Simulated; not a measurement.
# NiSn3: magnetic states

Aim, for NiSn3: find which magnetic order is lowest.

Computed with an electronic-structure code (DFT PBEsol, scalar-relativistic, plane waves, PAW for the base; runs at other levels say so in their headings and inputs, unless a step's input says otherwise).

2 further runs of the same task are left out: 2 set aside as unsound or not needed.

**1. The starting structure**

It takes space group Fm-3m (No. 225, cubic). The conventional cell has a = 7.009 Å, b = 7.009 Å, c = 7.009 Å, α = 90.00°, β = 90.00°, γ = 90.00°. Sn (site symmetry -43m) is surrounded by 4 Sn at 3.04 Å and 4 Ni at 3.04 Å. Around Sn (site symmetry m-3m) lie 8 Sn at 3.04 Å. Around Ni (site symmetry m-3m) lie 8 Sn at 3.04 Å.

Structure file:

```xyz
4
Lattice="0.0000 3.5046 3.5046 3.5046 0.0000 3.5046 3.5046 3.5046 0.0000" Properties=species:S:1:pos:R:3 pbc="T T T"
Sn    1.7523    1.7523    1.7523
Sn    5.2569    5.2569    5.2569
Sn    3.5046    3.5046    3.5046
Ni    0.0000    0.0000    0.0000
```

This cell was relaxed beforehand with the same method: volume 21.52 Å³/atom, gap on the mesh none (metal).

The structure is invented: a known structure type filled with these elements, not a reported compound.

**2. Start: large parallel starting moments**

input.yaml reads:

```yaml
crystal:
  lattice:
    - [0.0, 3.5046081538, 3.5046081538]
    - [3.5046081538, 0.0, 3.5046081538]
    - [3.5046081538, 3.5046081538, 0.0]
  atoms:
    - { symbol: Sn, position: [0.25, 0.25, 0.25] }
    - { symbol: Sn, position: [0.75, 0.75, 0.75] }
    - { symbol: Sn, position: [0.5, 0.5, 0.5] }
    - { symbol: Ni, position: [0.0, 0.0, 0.0], spin: 2.5 }
basis:
  ecutwfc: 420
kpoints:
  mp_grid: { grid: [10, 10, 10] }
hamiltonian:
  xc: pbesol
scf:
  occupations: { method: gaussian, width: 0.1 }
  lower_state_search: "off"
output:
  forces: true
  stress: true
  eigenvalues: true
  populations: true
magnetization:
  spin_polarized: true
```

On the command line:

```bash
> dft run input.yaml --threads 1 --pin off --max-ram 2560MiB --backend cpu --events-out ev --progress --plain --runs-dir out
```

Standard output, cut to the lines that bear on the results:

```text
Warning: RAYON_NUM_THREADS=1 ignored (pool sized by the plan → 1); use --threads N
[...]
Pseudopotentials: kind: paw
Pseudopotential: Sn, paw, valence charge 14, recommended cutoff 420 eV (normal), Sn.paw
Pseudopotential: Ni, paw, valence charge 18, recommended cutoff 420 eV (normal), Ni.paw
Functional definition: PBEsol
[...]
Crystal: 4 atoms, lattice volume = 86.089 Å³
Basis set: ecut = 420 eV, 1687 PW (Γ), exchange–correlation on 72×72×72 points (8 copies of the dense FFT grid, shifted against one another)
Bands: 38, of which v1, the nominal top of the filled ones, is band 30 counted from 1 (29 counted from 0)
Symmetry: 48 space group operations
Space group: Fm-3m (ITA 225), of the structure as read, at distance tolerance 4.4e-5 Å
Magnetic group: BNS 225.116 (UNI 1618), of the structure as read, at distance tolerance 4.4e-5 Å
k-points: 47 of 1000
[...]
Starting moments: Σ|m| = 2.5 μB on 1 of 4 sites
[...]
SCF iter   1: F=—  HF=-23654.478004 eV  |F-HF|=—  |Δ(HF+E_count)|=         —  Δρ=1.81e-1 (↑3.57e-2 ↓1.81e-1)  dr2=1.79e1  dr2_m=9.09e0  M=0.256 μB ∫|m|=0.327 μB  β_m=0.30  ethr=3.10e-3  ⟨swp⟩=8.0  Hψ=15226  notcnv=0
[...]
spin=Collinear: Kerker preconditioning applied to the charge; magnetization (m = ρ↑ − ρ↓) channel mixes plain (no charge-response kernel on spin).
[...]
spin-set hold released at iteration 8 (site moments contracting): the magnetisation degrees of freedom join the quasi-Newton model from the next iteration; the mixer history was flushed
[...]
WARN: the starting moments were not kept: the SCF closed with an absolute magnetisation of 1.0e-6 μB, where they sum to 2.5 μB in size (1 site). That is at most 0.1 of that sum. Measured as dr2_m measures the in/out step, that magnetisation stands 4.9e-14 eV from none, at or under the [...]
SCF converged after 20 iterations
an eigenvalue changed by more than its tolerance at an iteration that met the thresholds in force, so the SCF went on 1 time: the last check found none over its tolerance
Magnetization: 0.0000 μB (30.0000 up, 30.0000 down)
Absolute magnetization: 0.0000 μB (∫|ρ↑−ρ↓|, with the PAW one-centre terms)
Spin contamination: 0.0000 ħ² per cell (⟨S²⟩ above its minimum at these occupations)
Per-site moments (μB) at R_I (Å): [(5.001817544247434e-8, 1.2519703727441134), (5.0018175552509915e-8, 1.2519703727441132), (-2.0707774801073538e-7, 1.2519703727441132), (2.3223807844053173e-8, 1.2519703727441132)]
Free energy (F): -23653.184594 eV
[...]
E sigma→0 (E₀):  -23653.178882 eV
Entropy (-TS):   -0.011425 eV (-2.856 meV/atom)
Fermi energy:    12.692513 eV
[...]
--- Forces (eV/Å), atoms counted from 1 ---
  atom   1  Sn     0.00000000    -0.00000000     0.00000000
  atom   2  Sn     0.00000000     0.00000000    -0.00000000
  atom   3  Sn     0.00000000    -0.00000000    -0.00000000
  atom   4  Ni    -0.00000000     0.00000000     0.00000000
[...]
--- Stress (GPa, compression-positive) ---
       -0.001594       0.000000       0.000000
        0.000000      -0.001594       0.000000
        0.000000      -0.000000      -0.001594
  P = ⅓ Tr σ = -0.0016 GPa (-0.016 kbar)
--- Band table (eV; the first three rows and the last of 94) ---
[...]
--- Löwdin populations: 4 sites ---
  site symbol       q [e]    m [muB]
     0     Sn     14.0509     0.0000
     1     Sn     14.0509     0.0000
     2     Sn     13.9892    -0.0000
     3     Ni     17.6092    -0.0000
  spilling = 0.004998 (of n_electrons = 60.000000)
```

Run time: 22 s. Hardware: 1 thread of Intel Xeon 6975P-C (Granite Rapids), shared host; peak memory 0.54 GiB.

Read-out: -5913.2947 eV/atom at zero smearing, pressure 0.00 GPa and no gap on the mesh. The moments have vanished. The log warns that the starting moments were lost.

**3. Magnetic start: antiferromagnetic, doubled cell, propagation vector (0, 0, 1/2)**

input.yaml reads:

```yaml
crystal:
  lattice:
    - [0.0, 3.5046081538, 3.5046081538]
    - [3.5046081538, 0.0, 3.5046081538]
    - [7.0092163077, 7.0092163077, 0.0]
  atoms:
    - { symbol: Sn, position: [0.25, 0.25, 0.125] }
    - { symbol: Sn, position: [0.75, 0.75, 0.375] }
    - { symbol: Sn, position: [0.5, 0.5, 0.25] }
    - { symbol: Ni, position: [0.0, 1.0, 0.0], spin: 1.0 }
    - { symbol: Sn, position: [0.25, 0.25, 0.625] }
    - { symbol: Sn, position: [0.75, 0.75, 0.875] }
    - { symbol: Sn, position: [0.5, 0.5, 0.75] }
    - { symbol: Ni, position: [0.0, 1.0, 0.5], spin: -1.0 }
basis:
  ecutwfc: 420
kpoints:
  mp_grid: { grid: [10, 10, 5] }
hamiltonian:
  xc: pbesol
scf:
  occupations: { method: gaussian, width: 0.1 }
  lower_state_search: "off"
output:
  forces: true
  stress: true
  eigenvalues: true
  populations: true
magnetization:
  spin_polarized: true
```

On the command line:

```bash
> dft run input.yaml --threads 1 --pin off --max-ram 2560MiB --backend cpu --events-out ev --progress --plain --runs-dir out
```

Standard output, cut to the lines that bear on the results:

```text
Warning: RAYON_NUM_THREADS=1 ignored (pool sized by the plan → 1); use --threads N
[...]
Pseudopotentials: kind: paw
Pseudopotential: Sn, paw, valence charge 14, recommended cutoff 420 eV (normal), Sn.paw
Pseudopotential: Ni, paw, valence charge 18, recommended cutoff 420 eV (normal), Ni.paw
Functional definition: PBEsol
[...]
Crystal: 8 atoms, lattice volume = 172.178 Å³
Basis set: ecut = 420 eV, 3381 PW (Γ), exchange–correlation on 72×72×144 points (8 copies of the dense FFT grid, shifted against one another)
Bands: 74, of which v1, the nominal top of the filled ones, is band 60 counted from 1 (59 counted from 0)
Symmetry: 12 space group operations
Space group: R-3m (ITA 166), of the structure as read, at distance tolerance 5.6e-5 Å
Magnetic group: BNS 166.102 (UNI 1332), of the structure as read, at distance tolerance 5.6e-5 Å
k-points: 58 of 500
[...]
Starting moments: Σ|m| = 2 μB on 2 of 8 sites
Starting magnetic order: antiferromagnet; a translation exchanges its spin sublattices: spin-degenerate at every k-point
[...]
WARN: the starting moments were not kept: the SCF closed with an absolute magnetisation of 2.3e-6 μB, where they sum to 2 μB in size (2 sites). That is at most 0.1 of that sum. Measured as dr2_m measures the in/out step, that magnetisation stands 1.0e-12 eV from none, at or under the [...]
Fermi energy:    12.692516 eV
[...]
--- Forces (eV/Å), atoms counted from 1 ---
  atom   1  Sn     0.00000007     0.00000007    -0.00000007
  atom   2  Sn    -0.00000007    -0.00000007     0.00000007
  atom   3  Sn    -0.00000000    -0.00000000     0.00000000
  atom   4  Ni     0.00000000     0.00000000     0.00000000
  atom   5  Sn     0.00000007     0.00000007    -0.00000007
  atom   6  Sn    -0.00000007    -0.00000007     0.00000007
  atom   7  Sn     0.00000000     0.00000000    -0.00000000
  atom   8  Ni     0.00000000    -0.00000000     0.00000000
[...]
--- Stress (GPa, compression-positive) ---
       -0.001637      -0.000000       0.000000
       -0.000000      -0.001637       0.000000
        0.000000       0.000000      -0.001637
  P = ⅓ Tr σ = -0.0016 GPa (-0.016 kbar)
--- Band table (eV; the first three rows and the last of 116) ---
[...]
--- Löwdin populations: 8 sites ---
  site symbol       q [e]    m [muB]
     0     Sn     14.0509     0.0000
     1     Sn     14.0509    -0.0000
     2     Sn     13.9892     0.0000
     3     Ni     17.6092    -0.0000
     4     Sn     14.0509    -0.0000
     5     Sn     14.0509     0.0000
     6     Sn     13.9892     0.0000
     7     Ni     17.6092     0.0000
  spilling = 0.004998 (of n_electrons = 120.000000)
```

Wall time 49 s (1 thread of Intel Xeon 6975P-C (Granite Rapids), shared host); peak memory 1.1 GiB.

Read-out: -5913.2947 eV/atom at zero smearing, pressure 0.00 GPa and no gap on the mesh. The moments have vanished. The log warns that the starting moments were lost.

**4. Which state is lowest**

All runs keep the base geometry. A propagation vector, in units of the reciprocal vectors, doubles the cell. Energies are extrapolated to zero smearing. Site moments are spin moments in atom-centred spheres that scale with the neighbour distance.

```
                                                          start                    ends  energy above the lowest (meV/atom)  site moments (μB)  gap on the mesh (eV)  pressure (GPa)  CPU time
                                                        no spin  non-magnetic (imposed)                                0.00               none                 metal             0.0      19 s
                                large parallel starting moments            non-magnetic                                0.00     none over 0.05                 metal             0.0      22 s
antiferromagnetic, doubled cell, propagation vector (0, 0, 1/2)            non-magnetic                                0.00     none over 0.05                 metal             0.0      48 s
```

**5. Magnetic start with r2SCAN: no spin polarisation**

input.yaml reads:

```yaml
crystal:
  lattice:
    - [0.0, 3.5046081538, 3.5046081538]
    - [3.5046081538, 0.0, 3.5046081538]
    - [3.5046081538, 3.5046081538, 0.0]
  atoms:
    - { symbol: Sn, position: [0.25, 0.25, 0.25] }
    - { symbol: Sn, position: [0.75, 0.75, 0.75] }
    - { symbol: Sn, position: [0.5, 0.5, 0.5] }
    - { symbol: Ni, position: [0.0, 0.0, 0.0] }
basis:
  ecutwfc: 500
kpoints:
  mp_grid: { grid: [10, 10, 10] }
hamiltonian:
  xc: r2scan
scf:
  occupations: { method: gaussian, width: 0.1 }
  lower_state_search: "off"
output:
  forces: true
  stress: true
  eigenvalues: true
  write_density: true
  write_potential: true
  elf: true
  volumetric_format: npy
```

On the command line:

```bash
> dft run input.yaml --threads 1 --pin off --max-ram 2560MiB --backend cpu --events-out ev --progress --plain --runs-dir out
```

Standard output, cut to the lines that bear on the results:

```text
Warning: RAYON_NUM_THREADS=1 ignored (pool sized by the plan → 1); use --threads N
[...]
Pseudopotentials: kind: paw
Pseudopotential: Sn, paw, valence charge 14, recommended cutoff 500 eV (meta_gga), Sn.paw
Pseudopotential: Ni, paw, valence charge 18, recommended cutoff 500 eV (meta_gga), Ni.paw
Functional definition: r2SCAN
[...]
Crystal: 4 atoms, lattice volume = 86.089 Å³
Basis set: ecut = 500 eV, 2133 PW (Γ), exchange–correlation on 160×160×160 points (64 copies of the dense FFT grid, shifted against one another)
Bands: 36, of which v1, the nominal top of the filled ones, is band 30 counted from 1 (29 counted from 0)
Symmetry: 48 space group operations
Space group: Fm-3m (ITA 225), of the structure as read, at distance tolerance 4.4e-5 Å
k-points: 47 of 1000
[...]
SCF iter   1: F=-23958.605888 eV  HF=-23959.241947 eV  |F-HF|=6.36e-1  |Δ(HF+E_count)|=         —  Δρ=3.39e-2  dr2=8.32e-1  dr2_τ=5.11e-2  ethr=1.77e-3  ⟨swp⟩=6.6  Hψ=7161  notcnv=0
[...]
SCF iter  10: F=-23959.276812 eV  HF=-23959.276812 eV  |F-HF|=3.87e-8  |Δ(HF+E_count)|=   2.91e-8  Δρ=1.19e-5  dr2=7.81e-8  dr2_τ=7.27e-10  ethr=1.67e-10  ⟨swp⟩=12.5  Hψ=11950  notcnv=0
[...]
SCF converged after 10 iterations
Free energy (F): -23959.276812 eV
[...]
E sigma→0 (E₀):  -23959.270843 eV
Entropy (-TS):   -0.011937 eV (-2.984 meV/atom)
Fermi energy:    12.806930 eV
[...]
--- Forces (eV/Å), atoms counted from 1 ---
  atom   1  Sn     0.00000000    -0.00000000     0.00000000
  atom   2  Sn    -0.00000000    -0.00000000     0.00000000
  atom   3  Sn     0.00000000    -0.00000000    -0.00000000
  atom   4  Ni    -0.00000000     0.00000000     0.00000000
[...]
--- Stress (GPa, compression-positive) ---
        1.845938      -0.000000       0.000000
        0.000000       1.845938       0.000000
       -0.000000      -0.000000       1.845938
  P = ⅓ Tr σ = 1.8459 GPa (18.459 kbar)
--- Band table (eV; the first three rows and the last of 47) ---
[...]
```

Run time: 13 s. Hardware: 1 thread of Intel Xeon 6975P-C (Granite Rapids), shared host; peak memory 0.75 GiB.

The maps below are laid out on this run's own conventional cell (a, b, c = 7.009, 7.009, 7.009 Å).

Density in a lattice plane of the grid's cell (edges 7.01 and 7.01 Å, at 0.000 of the third edge), which holds Sn and Ni.

Values in e/Å³, 12 rows by 12 columns:
```
 4.50  0.83  0.15  0.11  0.22  1.09  3.59  1.09  0.22  0.11  0.15  0.81
 0.20  0.15  0.12  0.12  0.14  0.22  0.29  0.22  0.14  0.12  0.12  0.15
 0.11  0.11  0.12  0.12  0.12  0.11  0.11  0.11  0.12  0.12  0.12  0.11
 0.29  0.22  0.14  0.12  0.12  0.15  0.20  0.15  0.12  0.12  0.14  0.22
 3.59  1.09  0.22  0.11  0.15  0.83  4.50  0.81  0.15  0.11  0.22  1.09
16.50  3.59  0.29  0.11  0.20  4.50 61.09  4.50  0.20  0.11  0.29  3.59
 3.59  1.09  0.22  0.11  0.15  0.81  4.50  0.83  0.15  0.11  0.22  1.09
 0.29  0.22  0.14  0.12  0.12  0.15  0.20  0.15  0.12  0.12  0.14  0.22
 0.11  0.11  0.12  0.12  0.12  0.11  0.11  0.11  0.12  0.12  0.12  0.11
 0.20  0.15  0.12  0.12  0.14  0.22  0.29  0.22  0.14  0.12  0.12  0.15
 4.50  0.81  0.15  0.11  0.22  1.09  3.59  1.09  0.22  0.11  0.15  0.83
61.09  4.50  0.20  0.11  0.29  3.59 16.50  3.59  0.29  0.11  0.20  4.50
```
Columns run along the first of these edges and rows up along the second, over one cell in 12 and 12 even steps from the bottom left corner. Atoms in the plane (fractional): Sn at (0.00, 0.50), Sn at (0.50, 0.00), Ni at (0.00, 0.00), Ni at (0.50, 0.50).

ELF in the same plane.

Ten even steps from ' ' (0.00) to '@' (0.72):
```
**++--::::::::--====--      --====--::::::::--++
----::::::::::--======------======--::::::::::--
::::::::----::--==================--::----::::::
::::::::--::::::----==========----::::::--::::::
::::::::::::::::::::::::::::::::::::::::::::::::
======----::::::--::::::::::::::--::::::----====
==========--::----::::::::::::::----::--========
----======--::::::::::------::::::::::--======--
    --====--::::::::--++**++--::::::::--====--  
    ..====--::::..::==##@@##==::..::::--====..  
    --====--::::::::--++**++--::::::::--====--  
----======--::::::::::------::::::::::--======--
==========--::----::::::::::::::----::--========
======----::::::--::::::::::::::--::::::----====
::::::::::::::::::::::::::::::::::::::::::::::::
::::::::--::::::----==========----::::::--::::::
::::::::----::--==================--::----::::::
----::::::::::--======------======--::::::::::--
**++--::::::::--====--      --====--::::::::--++
@@##==::..::::--====..      ..====--::::..::==##
```
Columns run along the first of these edges and rows up along the second, over one cell in 24 and 20 even steps from the bottom left corner. Atoms in the plane (fractional): Sn at (0.00, 0.50), Sn at (0.50, 0.00), Ni at (0.00, 0.00), Ni at (0.50, 0.50).

Both are smooth fields of the valence electrons: close to the nuclei they are not physical.

Result: -5989.8177 eV/atom at zero smearing, pressure 1.85 GPa and no gap on the mesh.

**6. Magnetic start with r2SCAN: large parallel starting moments**

Changes to input.yaml since step 5:

```diff
@@ -9,3 +9,3 @@
     - { symbol: Sn, position: [0.5, 0.5, 0.5] }
-    - { symbol: Ni, position: [0.0, 0.0, 0.0] }
+    - { symbol: Ni, position: [0.0, 0.0, 0.0], spin: 2.5 }
 basis:
@@ -23,5 +23,4 @@
   eigenvalues: true
-  write_density: true
-  write_potential: true
-  elf: true
-  volumetric_format: npy
+  populations: true
+magnetization:
+  spin_polarized: true
```

On the command line:

```bash
> dft run input.yaml --threads 1 --pin off --max-ram 2560MiB --backend cpu --events-out ev --progress --plain --runs-dir out
```

Standard output, cut to the lines that bear on the results:

```text
Warning: RAYON_NUM_THREADS=1 ignored (pool sized by the plan → 1); use --threads N
[...]
Pseudopotentials: kind: paw
Pseudopotential: Sn, paw, valence charge 14, recommended cutoff 500 eV (meta_gga), Sn.paw
Pseudopotential: Ni, paw, valence charge 18, recommended cutoff 500 eV (meta_gga), Ni.paw
Functional definition: r2SCAN
[...]
Crystal: 4 atoms, lattice volume = 86.089 Å³
Basis set: ecut = 500 eV, 2133 PW (Γ), exchange–correlation on 160×160×160 points (64 copies of the dense FFT grid, shifted against one another)
Bands: 38, of which v1, the nominal top of the filled ones, is band 30 counted from 1 (29 counted from 0)
Symmetry: 48 space group operations
Space group: Fm-3m (ITA 225), of the structure as read, at distance tolerance 4.4e-5 Å
Magnetic group: BNS 225.116 (UNI 1618), of the structure as read, at distance tolerance 4.4e-5 Å
k-points: 47 of 1000
[...]
Starting moments: Σ|m| = 2.5 μB on 1 of 4 sites
[...]
WARN: the starting moments were not kept: the SCF closed with an absolute magnetisation of 8.1e-5 μB, where they sum to 2.5 μB in size (1 site). That is at most 0.1 of that sum. Measured as dr2_m measures the in/out step, that magnetisation stands 9.8e-9 eV from none, at or under the [...]
Per-site moments (μB) at R_I (Å): [(-2.3387704420374927e-6, 1.2519703727441134), (-2.3387704417267193e-6, 1.2519703727441132), (2.1928398309208746e-6, 1.2519703727441132), (5.578690889858384e-5, 1.2519703727441132)]
Free energy (F): -23959.276812 eV
[...]
E sigma→0 (E₀):  -23959.270844 eV
Entropy (-TS):   -0.011937 eV (-2.984 meV/atom)
Fermi energy:    12.806975 eV
[...]
--- Forces (eV/Å), atoms counted from 1 ---
  atom   1  Sn     0.00000000    -0.00000000     0.00000000
  atom   2  Sn     0.00000000    -0.00000000     0.00000000
  atom   3  Sn     0.00000000    -0.00000000     0.00000000
  atom   4  Ni    -0.00000000     0.00000000    -0.00000000
[...]
--- Stress (GPa, compression-positive) ---
        1.845376       0.000000      -0.000000
        0.000000       1.845376      -0.000000
       -0.000000       0.000000       1.845376
  P = ⅓ Tr σ = 1.8454 GPa (18.454 kbar)
--- Band table (eV; the first three rows and the last of 94) ---
[...]
--- Löwdin populations: 4 sites ---
  site symbol       q [e]    m [muB]
     0     Sn     14.0531    -0.0000
     1     Sn     14.0531    -0.0000
     2     Sn     13.9872     0.0000
     3     Ni     17.6052     0.0001
  spilling = 0.005024 (of n_electrons = 60.000000)
```

Wall time 59 s (1 thread of Intel Xeon 6975P-C (Granite Rapids), shared host); peak memory 0.88 GiB.

This run gives -5989.8177 eV/atom at zero smearing, pressure 1.85 GPa and no gap on the mesh. The moments have vanished. The log warns that the starting moments were lost; that the state wasn't tested for a lower one.

**7. The magnetic starts in order of energy with r2SCAN**

All runs keep the base geometry. Energies are extrapolated to zero smearing. The moments by site are integrated in spheres around the atoms, sized by the neighbour distance.

| start | ends | energy above the lowest (meV/atom) | site moments (μB) | gap on the mesh (eV) | pressure (GPa) | CPU time |
| --- | --- | --- | --- | --- | --- | --- |
| no spin | non-magnetic (imposed) | 0.00 | none | metal | 1.8 | 13 s |
| large parallel starting moments | non-magnetic | 0.00 | none over 0.05 | metal | 1.8 | 59 s |

**8. Summary of results**

| quantity | value |
| --- | --- |
| magnetic state | non-magnetic from all starts in the table |
| magnetic state with r2SCAN | non-magnetic from all starts in the table |

What this shows: All starts in the table end without moments: as far as tried, the cell is non-magnetic at this level. No start in the table with r2SCAN keeps a moment. A spin-polarised run here lost its starting moments, which speaks against magnetism, though one start doesn't rule it out.
